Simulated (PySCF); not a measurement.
# C5H4F2O: a tour of settings

Which settings matter for C5H4F2O (`FC(F)c1ccco1`)?

The runs use PySCF 2.14.0, with density-fitted response routines of our own; the level of theory stands in each step. All values are computed, except where a source is named. Atoms are numbered from 0 throughout.

### Step 1. Starting geometry

12 atoms, charge 0, multiplicity 1; geometry from: GFN2-xTB.

Bonds of the start (Å): F0–C1 1.36, C1–F2 1.36, C1–C3 1.49, C3–C4 1.37, C4–C5 1.41, C5–C6 1.36, C6–O7 1.34, O7–C3 1.35, C1–H8 1.10, C4–H9 1.07, C5–H10 1.07, C6–H11 1.07.

### Step 2. Excited states and response: HCTH407/cc-pVDZ in methanol

The job: settings as JSON, then the geometry in Å.

```
{"job": {"kind": "uv", "xc": "HCTH407", "basis": "cc-pVDZ", "solvent": "methanol", "nstates": 25, "ntriplets": 5, "tda": true}, "charge": 0, "multiplicity": 1}
F      2.390770    -0.389334     1.150229
C      1.874903    -0.180019    -0.088983
F      2.443465     0.973132    -0.528289
C      0.389177    -0.077097    -0.052459
C     -0.444823     0.775254     0.612870
C     -1.757586     0.386820     0.257316
C     -1.618384    -0.666362    -0.593617
O     -0.324554    -0.956059    -0.788219
H      2.209773    -0.999463    -0.742874
H     -0.152701     1.571432     1.266003
H     -2.671569     0.832067     0.591544
H     -2.337271    -1.271056    -1.109547
```

Level: TDA HCTH407/cc-pVDZ, vertical, IEF-PCM methanol (non-equilibrium linear response), core orbitals frozen in the response.

Run with:

```console
$ OMP_NUM_THREADS=1 python probes_run.py task.json out
```

One launch serves the whole session: the jobs run in the order shown.

What it wrote:

```text
coarse grid: 11168 points
cycle   1  E = -467.6035586680  dE =  1.363e+00  |g| = 8.963e-01  |ddm| = 7.188e+00
cycle   2  E = -467.3011722885  dE =  3.024e-01  |g| = 1.584e+00  |ddm| = 3.290e+00
cycle   3  E = -467.7431129398  dE = -4.419e-01  |g| = 1.484e-01  |ddm| = 2.100e+00
cycle   4  E = -467.7475660765  dE = -4.453e-03  |g| = 7.407e-02  |ddm| = 3.675e-01
cycle   5  E = -467.7488544669  dE = -1.288e-03  |g| = 2.525e-02  |ddm| = 1.451e-01
cycle   6  E = -467.7490156000  dE = -1.611e-04  |g| = 5.369e-03  |ddm| = 4.822e-02
cycle   7  E = -467.7490218409  dE = -6.241e-06  |g| = 1.765e-03  |ddm| = 9.209e-03
final grid: 111944 points
cycle   8  E = -467.7520927813  dE = -6.656e-05  |g| = 1.162e-02  |ddm| = 8.546e-02
cycle   9  E = -467.7520275301  dE =  6.525e-05  |g| = 2.175e-02  |ddm| = 4.433e-02
cycle  10  E = -467.7521170762  dE = -8.955e-05  |g| = 3.828e-03  |ddm| = 2.813e-02
cycle  11  E = -467.7521203782  dE = -3.302e-06  |g| = 6.265e-04  |ddm| = 6.076e-03
cycle  12  E = -467.7521204678  dE = -8.958e-08  |g| = 1.987e-04  |ddm| = 1.218e-03
cycle  13  E = -467.7521204778  dE = -9.985e-09  |g| = 4.405e-05  |ddm| = 3.184e-04
cycle  14  E = -467.7521204782  dE = -3.678e-10  |g| = 1.688e-05  |ddm| = 8.198e-05
converged SCF energy = -467.7521204782

Static polarisability (au): isotropic 65.717, principal 35.820 72.246 89.085

Singlet excitations
state   eV       nm        f      main configurations
  1   6.2363    198.8   0.24746   H->L 0.58, H-1->L 0.20, H->L+1 0.18
  2   6.5949    188.0   0.16629   H->L 0.36, H-1->L 0.33, H->L+1 0.27
  3   6.9827    177.6   0.00024   H-2->L 0.99
  4   7.4743    165.9   0.00058   H->L+2 1.00
  5   7.5856    163.4   0.00018   H->L+3 1.00
  6   8.1814    151.5   0.00074   H-3->L 0.98
  7   8.2702    149.9   0.00426   H->L+4 0.98
  8   8.3465    148.5   0.36237   H->L+1 0.39, H-1->L 0.34, H-1->L+1 0.13
  9   8.4028    147.6   0.00159   H-4->L 0.98
 10   8.5233    145.5   0.00001   H-2->L+1 0.95
 11   8.5577    144.9   0.00084   H->L+5 0.95
 12   8.7273    142.1   0.00814   H-5->L 0.94
 13   8.7944    141.0   0.00073   H-1->L+2 0.86, H->L+6 0.13
 14   8.8532    140.0   0.00062   H->L+6 0.73, H-1->L+2 0.10, H-1->L+3 0.10
 15   8.9010    139.3   0.00008   H-1->L+3 0.49, H-6->L 0.34, H->L+6 0.10
 16   8.9136    139.1   0.01271   H-6->L 0.51, H-1->L+3 0.39
 17   8.9689    138.2   0.00036   H-7->L 0.89
 18   8.9861    138.0   0.28331   H-1->L+1 0.73
 19   9.3151    133.1   0.00258   H-8->L 0.96
 20   9.5083    130.4   0.00042   H-1->L+4 0.98
 21   9.7158    127.6   0.01468   H-3->L+1 0.82, H-2->L+2 0.12
 22   9.7375    127.3   0.06414   H-2->L+3 0.48, H-2->L+2 0.36, H-3->L+1 0.15
 23   9.8781    125.5   0.00016   H-4->L+1 0.93
 24   9.8863    125.4   0.00027   H-1->L+5 0.95
 25   9.9450    124.7   0.12188   H-2->L+2 0.49, H-2->L+3 0.46

Triplet excitations (Tamm-Dancoff, eV): 3.9891 5.3894 5.8476 6.7623 6.9058
```

It took 14 s on 1 thread of Intel Xeon Platinum 8488C, shared host; peak memory 0.56 GiB.

The orbitals next to the gap, with their largest atomic shares:

| orbital | eV | atoms |
| --- | --- | --- |
| HOMO−3 | -9.23 | F0 48 %, F2 48 % |
| HOMO−2 | -8.02 | F0 26 %, F2 26 %, C1 19 % |
| HOMO−1 | -7.15 | C4 33 %, C5 33 %, O7 24 % |
| HOMO | -5.85 | C6 33 %, C3 33 %, C5 14 % |
| LUMO | -1.14 | C3 25 %, C6 23 %, C4 16 % |
| LUMO+1 | 0.46 | C5 38 %, C4 23 %, C6 21 % |
| LUMO+2 | 1.61 | H8 32 %, C1 17 %, H10 14 % |

With each of the 25 states as a Gaussian band of 0.4 eV half-width at 1/e, the curve within the window shown has maxima at 195 nm (ε 14,000), 147 nm (ε 16,000), 126 nm (ε 7,700) L/(mol cm). Beyond the last state computed it falls off for lack of states. The curve at chosen wavelengths:

nm, ε (L/mol/cm) and a bar:
```
      121       3444 ######
      125       7581 ##############
      129       6471 ############
      133       7629 ##############
      137      12847 ########################
      141      14285 ##########################
      145      15575 #############################
      148      16246 ##############################
      152      12153 ######################
      156       5567 ##########
      160       1635 ###
      164        367 
      168        223 
      172        702 #
      176       2100 ####
      180       4667 ########
      184       8020 ###############
      188      11236 #####################
      192      13372 #########################
      195      13876 ##########################
      199      12944 ########################
      203      10547 ###################
      207       7516 ##############
      211       4706 ########
      215       2610 ####
      219       1294 ##
```

Further results of this job:

```
           property  computed
  dipole moment (D)      2.55
polarisability (Å³)      9.74
 HOMO–LUMO gap (eV)      4.71
      −ε(HOMO) (eV)      5.85
```

### Step 3. TDDFT and polarisability: KT2/def2-SVPD

Settings changed since step 2:

```diff
@@ -1,2 +1,2 @@
-{"job": {"kind": "uv", "xc": "HCTH407", "basis": "cc-pVDZ", "solvent": "methanol", "nstates": 25, "ntriplets": 5, "tda": true}, "charge": 0, "multiplicity": 1}
+{"job": {"kind": "uv", "xc": "KT2", "basis": "def2-SVPD", "nstates": 3, "ntriplets": 2, "tda": false}, "charge": 0, "multiplicity": 1}
 F      2.390770    -0.389334     1.150229
```

Level: TDDFT KT2/def2-SVPD, vertical, gas phase, core orbitals frozen in the response.

What it wrote:

```text
coarse grid: 11168 points
cycle   1  E = -474.3005385319  dE =  1.356e+00  |g| = 8.953e-01  |ddm| = 7.828e+00
cycle   2  E = -473.9286151317  dE =  3.719e-01  |g| = 1.712e+00  |ddm| = 2.777e+00
cycle   3  E = -474.4433227887  dE = -5.147e-01  |g| = 1.269e-01  |ddm| = 1.886e+00
cycle   4  E = -474.4455958418  dE = -2.273e-03  |g| = 8.531e-02  |ddm| = 4.136e-01
cycle   5  E = -474.4473581844  dE = -1.762e-03  |g| = 2.757e-02  |ddm| = 1.780e-01
cycle   6  E = -474.4475552400  dE = -1.971e-04  |g| = 7.786e-03  |ddm| = 6.513e-02
cycle   7  E = -474.4475699330  dE = -1.469e-05  |g| = 1.721e-03  |ddm| = 1.866e-02
cycle   8  E = -474.4475704368  dE = -5.038e-07  |g| = 6.267e-04  |ddm| = 2.704e-03
final grid: 111944 points
cycle   9  E = -474.5698382386  dE = -6.260e-05  |g| = 3.346e-02  |ddm| = 3.224e-01
cycle  10  E = -474.5693738093  dE =  4.644e-04  |g| = 6.170e-02  |ddm| = 9.937e-02
cycle  11  E = -474.5700332125  dE = -6.594e-04  |g| = 4.246e-03  |ddm| = 6.910e-02
cycle  12  E = -474.5700371402  dE = -3.928e-06  |g| = 1.929e-03  |ddm| = 1.059e-02
cycle  13  E = -474.5700379870  dE = -8.468e-07  |g| = 3.683e-04  |ddm| = 3.063e-03
cycle  14  E = -474.5700380194  dE = -3.242e-08  |g| = 7.897e-05  |ddm| = 1.229e-03
cycle  15  E = -474.5700380201  dE = -7.306e-10  |g| = 5.288e-05  |ddm| = 2.216e-04
cycle  16  E = -474.5700380208  dE = -6.861e-10  |g| = 1.261e-05  |ddm| = 9.977e-05
converged SCF energy = -474.5700380208

Static polarisability (au): isotropic 63.878, principal 45.896 63.330 82.409

Singlet excitations
state   eV       nm        f      main configurations
  1   5.7892    214.2   0.24733   H->L 0.91
  2   6.2863    197.2   0.01114   H-1->L 0.51, H->L+1 0.43
  3   6.4016    193.7   0.00033   H->L+2 1.00

Triplet excitations (Tamm-Dancoff, eV): 3.8568 5.2506
```

It took 33 s on 1 thread of Intel Xeon Platinum 8488C, shared host; peak memory 0.67 GiB.

Key values: HOMO -6.11 eV, LUMO -1.50 eV; lowest singlet 5.79 eV.

### Step 4. Indirect couplings: PBE0/pcJ-1

Settings changed since step 3:

```diff
@@ -1,2 +1,2 @@
-{"job": {"kind": "uv", "xc": "KT2", "basis": "def2-SVPD", "nstates": 3, "ntriplets": 2, "tda": false}, "charge": 0, "multiplicity": 1}
+{"job": {"kind": "j", "xc": "PBE0", "basis": "pcJ-1", "scf": {"level_shift": 0.3}, "grid": 4}, "charge": 0, "multiplicity": 1}
 F      2.390770    -0.389334     1.150229
```

Level: PBE0/pcJ-1 indirect spin-spin coupling, non-relativistic, gas phase.

What it wrote:

```text
final grid: 291808 points
cycle   1  E = -467.1597554251  dE =  1.597e+00  |g| = 9.294e-01  |ddm| = 3.186e+00
cycle   2  E = -467.2205545370  dE = -6.080e-02  |g| = 8.732e-01  |ddm| = 8.825e-01
cycle   3  E = -467.3208759471  dE = -1.003e-01  |g| = 1.788e-01  |ddm| = 2.955e-01
cycle   4  E = -467.3268637766  dE = -5.988e-03  |g| = 3.411e-02  |ddm| = 1.067e-01
cycle   5  E = -467.3270895450  dE = -2.258e-04  |g| = 7.138e-03  |ddm| = 3.631e-02
cycle   6  E = -467.3271048976  dE = -1.535e-05  |g| = 2.866e-03  |ddm| = 1.193e-02
cycle   7  E = -467.3271074517  dE = -2.554e-06  |g| = 7.626e-04  |ddm| = 4.139e-03
cycle   8  E = -467.3271078088  dE = -3.571e-07  |g| = 3.650e-04  |ddm| = 1.652e-03
cycle   9  E = -467.3271078861  dE = -7.736e-08  |g| = 1.628e-04  |ddm| = 6.693e-04
cycle  10  E = -467.3271079049  dE = -1.881e-08  |g| = 7.413e-05  |ddm| = 2.942e-04
cycle  11  E = -467.3271079099  dE = -4.950e-09  |g| = 3.461e-05  |ddm| = 1.405e-04
cycle  12  E = -467.3271079111  dE = -1.239e-09  |g| = 1.724e-05  |ddm| = 7.268e-05
cycle  13  E = -467.3271079114  dE = -3.274e-10  |g| = 1.026e-05  |ddm| = 3.473e-05
level shift removed, Fock matrix diagonalised once more
converged SCF energy = -467.3271079114

Indirect spin-spin couplings (Hz)
  i      j    bonds     total        FC       PSO       DSO        SD
  0 F    1 C    1   -284.439  -288.656   -10.517     1.058    13.676
  0 F    2 F    2    291.524    84.169   114.500    -0.530    93.385
  0 F    3 C    2     33.789    32.837    -1.141     0.192     1.900
  0 F    4 C    3      0.628     3.440    -1.625     0.010    -1.197
  0 F    5 C    4     -2.993    -3.046    -0.111    -0.216     0.380
  0 F    6 C    4      3.434     4.218     0.835    -0.280    -1.340
  0 F    7 O    3     -2.754    -2.684    -0.809     0.098     0.641
  0 F    8 H    2     56.256    59.034     1.773    -0.854    -3.696
  0 F    9 H    4     -3.425    -2.860    -0.613     0.222    -0.174
  0 F   10 H    5      0.860     0.905     0.890    -0.959     0.025
  0 F   11 H    5     -1.490    -2.058     1.364    -1.143     0.346
  1 C    2 F    1   -284.446  -288.702   -10.488     1.058    13.686
  1 C    3 C    1     83.427    84.841    -1.833     0.420         -
  1 C    4 C    2      4.319     4.021     0.273     0.025         -
  1 C    5 C    3      2.681     2.582     0.158    -0.058         -
  1 C    6 C    3      4.266     4.133     0.203    -0.070         -
  1 C    7 O    2    -18.079   -18.181     0.144    -0.042         -
  1 C    8 H    1    176.002   175.577    -1.124     1.549         -
  1 C    9 H    3      1.181     1.159    -0.012     0.033         -
  1 C   11 H    4      1.405     1.374     0.334    -0.304         -
  2 F    3 C    2     33.831    32.888    -1.144     0.192     1.894
  2 F    4 C    3      0.601     3.412    -1.620     0.010    -1.201
  2 F    5 C    4     -2.992    -3.047    -0.111    -0.216     0.381
  2 F    6 C    4      3.449     4.232     0.836    -0.280    -1.339
  2 F    7 O    3     -2.793    -2.722    -0.811     0.098     0.642
  2 F    8 H    2     56.232    58.999     1.783    -0.857    -3.694
  2 F    9 H    4     -3.427    -2.865    -0.615     0.225    -0.171
  2 F   10 H    5      0.860     0.905     0.891    -0.960     0.025
  2 F   11 H    5     -1.480    -2.048     1.363    -1.142     0.346
  3 C    4 C    1     73.382    80.961    -7.917     0.338         -
  3 C    5 C    2      1.269     1.325    -0.096     0.039         -
  3 C    6 C    2      4.156     4.556    -0.403     0.003         -
  3 C    7 O    1     23.878    17.047     7.004    -0.173         -
  3 C    8 H    2     -0.319    -0.126    -0.348     0.155         -
  3 C    9 H    2      8.996    10.352    -1.159    -0.197         -
  3 C   10 H    3      7.438     7.566     0.381    -0.508         -
  3 C   11 H    3      7.372     7.522     0.485    -0.634         -
  4 C    5 C    1     53.717    58.472    -5.011     0.256         -
  4 C    6 C    2     -0.011     0.094    -0.116     0.010         -
  4 C    7 O    2      0.604    -0.858     1.450     0.011         -
  4 C    8 H    3      3.395     3.283     0.554    -0.441         -
  4 C    9 H    1    175.960   175.004    -0.042     0.999         -
  4 C   10 H    2      3.008     3.823    -0.440    -0.374         -
  4 C   11 H    3      6.095     6.309     0.394    -0.608         -
  5 C    6 C    1     70.816    78.330    -7.776     0.262         -
  5 C    7 O    2      2.006     0.585     1.402     0.018         -
  5 C    8 H    4      0.542     0.622     0.278    -0.358         -
  5 C    9 H    2      2.947     3.729    -0.406    -0.376         -
  5 C   10 H    1    174.606   173.537     0.172     0.897         -
  5 C   11 H    2     11.800    12.811    -0.491    -0.520         -
  6 C    7 O    1     24.883    17.409     7.612    -0.138         -
  6 C    8 H    4     -0.365    -0.340     0.298    -0.323         -
  6 C    9 H    3      8.042     8.195     0.425    -0.579         -
  6 C   10 H    2     10.448    11.773    -0.920    -0.405         -
  6 C   11 H    1    199.877   199.166    -0.320     1.032         -
  7 O    8 H    3     -0.823    -0.880     0.244    -0.187         -
  7 O    9 H    3     -2.783    -3.046    -0.069     0.332         -
  7 O   10 H    3     -3.113    -3.388    -0.069     0.344         -
  7 O   11 H    2    -20.356   -21.420     0.903     0.161         -
  8 H    9 H    4     -0.301    -0.205     1.762    -1.858         -
  8 H   10 H    5      0.576     0.684     1.364    -1.471         -
  9 H   10 H    3      4.155     4.321     0.796    -0.963         -
  9 H   11 H    4      0.354     0.513     2.113    -2.272         -
 10 H   11 H    3      2.356     2.599     1.002    -1.244         -
```

Run time: 84 s. Hardware: 1 thread of Intel Xeon Platinum 8488C, shared host; peak memory 1 GiB.

Beyond four bonds or across contacts, the largest of 1 Hz or more: F0–H11 -1.5 Hz, F2–H11 -1.5 Hz.

Couplings of 1 Hz or more over one to four bonds, nine at most for each number, with means over like pairs (isotopes 13C, 19F, 1H, 17O):

```csv
pair,bonds,J (Hz),Fermi contact (Hz),dihedral (°)
F0–C1,1,-284.4,-288.7,–
C6–H11,1,199.9,199.2,–
C1–H8,1,176.0,175.6,–
C4–H9,1,176.0,175.0,–
C5–H10,1,174.6,173.5,–
C1–C3,1,83.4,84.8,–
C3–C4,1,73.4,81.0,–
C5–C6,1,70.8,78.3,–
C4–C5,1,53.7,58.5,–
F0–F2,2,291.5,84.2,–
F0–H8,2,56.2,59.0,–
F0–C3,2,33.8,32.9,–
O7–H11,2,-20.4,-21.4,–
C1–O7,2,-18.1,-18.2,–
C5–H11,2,11.8,12.8,–
C6–H10,2,10.4,11.8,–
C3–H9,2,9.0,10.4,–
C1–C4,2,4.3,4.0,–
C6–H9,3,8.0,8.2,180
C3–H10,3,7.4,7.6,180
C3–H11,3,7.4,7.5,180
C4–H11,3,6.1,6.3,-180
C1–C6,3,4.3,4.1,180
H9–H10,3,4.2,4.3,0
C4–H8,3,3.4,3.3,180
O7–H10,3,-3.1,-3.4,-180
O7–H9,3,-2.8,-3.0,-180
F0–C6,4,3.4,4.2,–
F0–H9,4,-3.4,-2.9,–
F0–C5,4,-3.0,-3.0,–
C1–H11,4,1.4,1.4,–
```

The spin-dipole term was solved for some atoms only; pairs without it lack that part.

The response was solved for the nuclei of C, F, H alone, so couplings that need other nuclei can be missing.

Quadrupole couplings from the field gradients of the same density:

```csv
atom,isotope,eQq/h (MHz),η
O7,17O,-8.415,0.00
```

### Step 5. Shielding tensors: PBE0/aug-pcSseg-1

Settings changed since step 4:

```diff
@@ -1,4 +1,4 @@
-{"job": {"kind": "j", "xc": "PBE0", "basis": "pcJ-1", "scf": {"level_shift": 0.3}, "grid": 4}, "charge": 0, "multiplicity": 1}
+{"job": {"kind": "nmr", "xc": "PBE0", "basis": "aug-pcSseg-1", "pop": false, "scf": {"max_cycle": 69}}, "charge": 0, "multiplicity": 1}
 F      2.390770    -0.389334     1.150229
-C      1.874903    -0.180019    -0.088983
+C      2.132836    -0.284676     0.530623
 F      2.443465     0.973132    -0.528289
```

With the program's defaults for keys left out, this is: GIAO PBE0/aug-pcSseg-1 NMR shielding, non-relativistic, gas phase.

What it wrote:

```text
final grid: 111944 points
cycle   1  E = -465.1389218116  dE =  4.210e+00  |g| = 9.869e-01  |ddm| = 7.980e+00
cycle   2  E = -464.7420781409  dE =  3.968e-01  |g| = 1.790e+00  |ddm| = 5.435e+00
cycle   3  E = -465.2855256886  dE = -5.434e-01  |g| = 3.468e-01  |ddm| = 3.173e+00
cycle   4  E = -465.3029934640  dE = -1.747e-02  |g| = 1.143e-01  |ddm| = 7.096e-01
cycle   5  E = -465.3051737909  dE = -2.180e-03  |g| = 3.384e-02  |ddm| = 3.170e-01
cycle   6  E = -465.3053384806  dE = -1.647e-04  |g| = 1.271e-02  |ddm| = 7.015e-02
cycle   7  E = -465.3053670158  dE = -2.854e-05  |g| = 4.346e-03  |ddm| = 5.510e-02
cycle   8  E = -465.3053714323  dE = -4.417e-06  |g| = 1.115e-03  |ddm| = 1.540e-02
cycle   9  E = -465.3053717196  dE = -2.873e-07  |g| = 3.235e-04  |ddm| = 5.242e-03
cycle  10  E = -465.3053717432  dE = -2.357e-08  |g| = 8.038e-05  |ddm| = 1.360e-03
cycle  11  E = -465.3053717448  dE = -1.551e-09  |g| = 3.467e-05  |ddm| = 4.014e-04
cycle  12  E = -465.3053717450  dE = -2.044e-10  |g| = 1.715e-05  |ddm| = 1.381e-04
converged SCF energy = -465.3053717450

GIAO shielding tensors (ppm)
atom      isotropic    diamagn.    paramagn.     s11        s22        s33       span
  0 F      172.625     424.159    -251.533    140.765    181.455    195.656     54.890
  1 C      111.277     277.955    -166.678     42.307     89.606    201.919    159.612
  2 F      -92.544     490.849    -583.393   -433.019   -191.231    346.617    779.636
  3 C      -22.713     228.959    -251.673   -151.067      6.004     76.922    227.989
  4 C       77.771     253.173    -175.402    -15.658     76.402    172.570    188.229
  5 C       68.208     260.023    -191.814    -23.666     68.453    159.839    183.505
  6 C       45.784     244.510    -198.726    -34.985     55.185    117.152    152.137
  7 O       45.411     405.371    -359.960   -100.928    -15.811    252.971    353.899
  8 H       16.316      20.614      -4.298     10.210     16.900     21.839     11.629
  9 H       25.157      27.258      -2.102     22.685     25.166     27.619      4.934
 10 H       25.137      27.872      -2.735     23.491     25.201     26.719      3.228
 11 H       24.351      29.459      -5.108     21.087     25.710     26.255      5.168
```

Run time: 46 s. Hardware: 1 thread of Intel Xeon Platinum 8488C, shared host; peak memory 0.98 GiB.

The run ended normally, but its values are not to be used for the molecule: one atom of the first bond was moved so that the bond is 0.5 times as long.

(Continued in part 2 of 2.)
